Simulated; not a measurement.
# CHFNSi (SMILES N#C[SiH]F): UPBE/aug-cc-pVDZ

Aim: the vertical doublet–quartet gap of CHFNSi at UPBE/aug-cc-pVDZ, from 2 runs. 

Program for the calculation: unnamed code.

75 further runs of the same task are left out: 75 set aside as unsound or not needed. Runs told in other sessions of the task aren't counted.

## 1. Starting point

CHFNSi: 5 atoms, total charge 0, spin state doublet. As SMILES, `N#C[SiH]F`. The coordinates come from a PBE0-D4/def2-TZVP relaxation.

Bond lengths: N1–C2 1.154 Å, C2–Si3 1.837 Å, Si3–F4 1.591 Å, Si3–H5 1.482 Å. Angles: N1–C2–Si3 173.9°, C2–Si3–F4 108.1°, C2–Si3–H5 109.3°, F4–Si3–H5 109.8°.

## 2. The energy at UPBE/aug-cc-pVDZ

molecule.yaml reads:

```yaml
basis:
  gaussian:
    orbitals: aug-cc-pVDZ
crystal:
  periodic: [false, false, false]
  atoms:
    - {symbol: "N", position_ang: [1.347400, -1.164000, 1.391300]}
    - {symbol: C, position_ang: [0.713800, -0.590000, 0.616200]}
    - {symbol: Si, position_ang: [-0.146100, 0.297600, -0.743500]}
    - {symbol: F, position_ang: [-1.590300, -0.347100, -0.917700]}
    - {symbol: H, position_ang: [-0.274900, 1.730000, -0.387600]}
hamiltonian:
  xc: pbe
output:
  orbitals: {seedname: orbitals}
magnetization:
  spin_polarized: true
  initial_magnetization: 1
accuracy: high
```

On the command line:

```
dft run molecule.yaml --threads 1 --pin off --max-ram 2610MiB --events-out events.jsonl --progress --plain --runs-dir runs
```

Output:

```text
Warning: RAYON_NUM_THREADS=1 ignored (pool sized by the plan → 1); use --threads N
Functional definition: PBE
  name "PBE"
  parameter kappa = 0.804
  parameter beta = 0.06672455060314922
  exchange = pbe_x(kappa = kappa, mu = beta*pi^2/3)
  correlation = pbe_c(beta = beta)
2034 factors; integrals over basis functions are off by at most 3.1e-9 eV
mean field evaluation 1: about -13117.5413 eV, gradient 4.5e1 eV
mean field evaluation 2: about -12967.4958 eV, gradient 1.4e2 eV
mean field evaluation 4: about -13123.4466 eV, gradient 3.3e1 eV
mean field evaluation 8: about -13128.1140 eV, gradient 9.1e-2 eV
mean field evaluation 16: about -13128.1085 eV, gradient 1.1e-4 eV
mean field -13128.10847049 eV, -482.4490877389 hartree, gradient 2.4e-8 eV, S^2 0.752043; 0 other end points of the search recorded, 0 dependent functions left out
reference -13128.10847744 eV, -482.4490879945 hartree; 19, 18 occupied and 86, 87 virtual orbitals, 2034 factors
Total energy: -13128.10847744 eV, -482.4490879945 hartree
```

Wall time 13 s (1 thread of Arm Neoverse V1, shared host); peak memory 0.32 GiB.

## 3. The quartet, same level

in.yaml reads:

```yaml
crystal:
  periodic: [false, false, false]
  atoms:
    - {symbol: N, position_ang: [1.347400, -1.164000, 1.391300]}
    - {symbol: C, position_ang: [0.713800, -0.590000, 0.616200]}
    - {symbol: Si, position_ang: [-0.146100, 0.297600, -0.743500]}
    - {symbol: F, position_ang: [-1.590300, -0.347100, -0.917700]}
    - {symbol: H, position_ang: [-0.274900, 1.730000, -0.387600]}
basis:
  gaussian:
    orbitals: aug-cc-pVDZ
magnetization:
  spin_polarized: true
  initial_magnetization: 3
hamiltonian:
  xc: {name: PBE}
accuracy: high
output: {orbitals: {seedname: orbitals}}
```

On the command line:

```
dft run in.yaml --threads 1 --pin off --max-ram 2610MiB --events-out events.jsonl --progress --plain --runs-dir runs
```

Output:

```text
Warning: RAYON_NUM_THREADS=1 ignored (pool sized by the plan → 1); use --threads N
[... 6 set-up lines as earlier in the session ...]
2034 factors; integrals over basis functions are off by at most 3.1e-9 eV
mean field evaluation 1: about -13098.6829 eV, gradient 5.9e1 eV
mean field evaluation 2: about -12779.8489 eV, gradient 1.6e2 eV
mean field evaluation 4: about -13119.0168 eV, gradient 2.5e1 eV
mean field evaluation 8: about -13122.2020 eV, gradient 1.1e0 eV
mean field evaluation 16: about -13122.2104 eV, gradient 2.9e-2 eV
mean field evaluation 32: about -13122.2105 eV, gradient 3.8e-6 eV
mean field evaluation 64: about -13120.7183 eV, gradient 3.7e0 eV
mean field -13122.21050210 eV, -482.2323413985 hartree, gradient 2.4e-8 eV, S^2 3.755107; 8 other end points of the search recorded, 0 dependent functions left out
reference -13122.21050808 eV, -482.2323416183 hartree; 20, 17 occupied and 85, 88 virtual orbitals, 2034 factors
Total energy: -13122.21050808 eV, -482.2323416183 hartree
```

Run time: 29 s. Hardware: 1 thread of Arm Neoverse V1, shared host; peak memory 0.36 GiB.

## 4. Outcome

At UPBE/aug-cc-pVDZ:

```
                                        quantity          value
                           doublet: total energy  -482.44909 Eh
     doublet: HOMO energy (highest over α and β)       -6.27 eV
      doublet: LUMO energy (lowest over α and β)       -4.57 eV
                                   doublet: ⟨S²⟩          0.752
                           quartet: total energy  -482.23234 Eh
     quartet: HOMO energy (highest over α and β)       -3.68 eV
                                   quartet: ⟨S²⟩          3.755
vertical energy of the quartet above the doublet       5.898 eV
```

What this shows: At this shape the quartet lies 5.90 eV (136 kcal/mol) above the doublet.
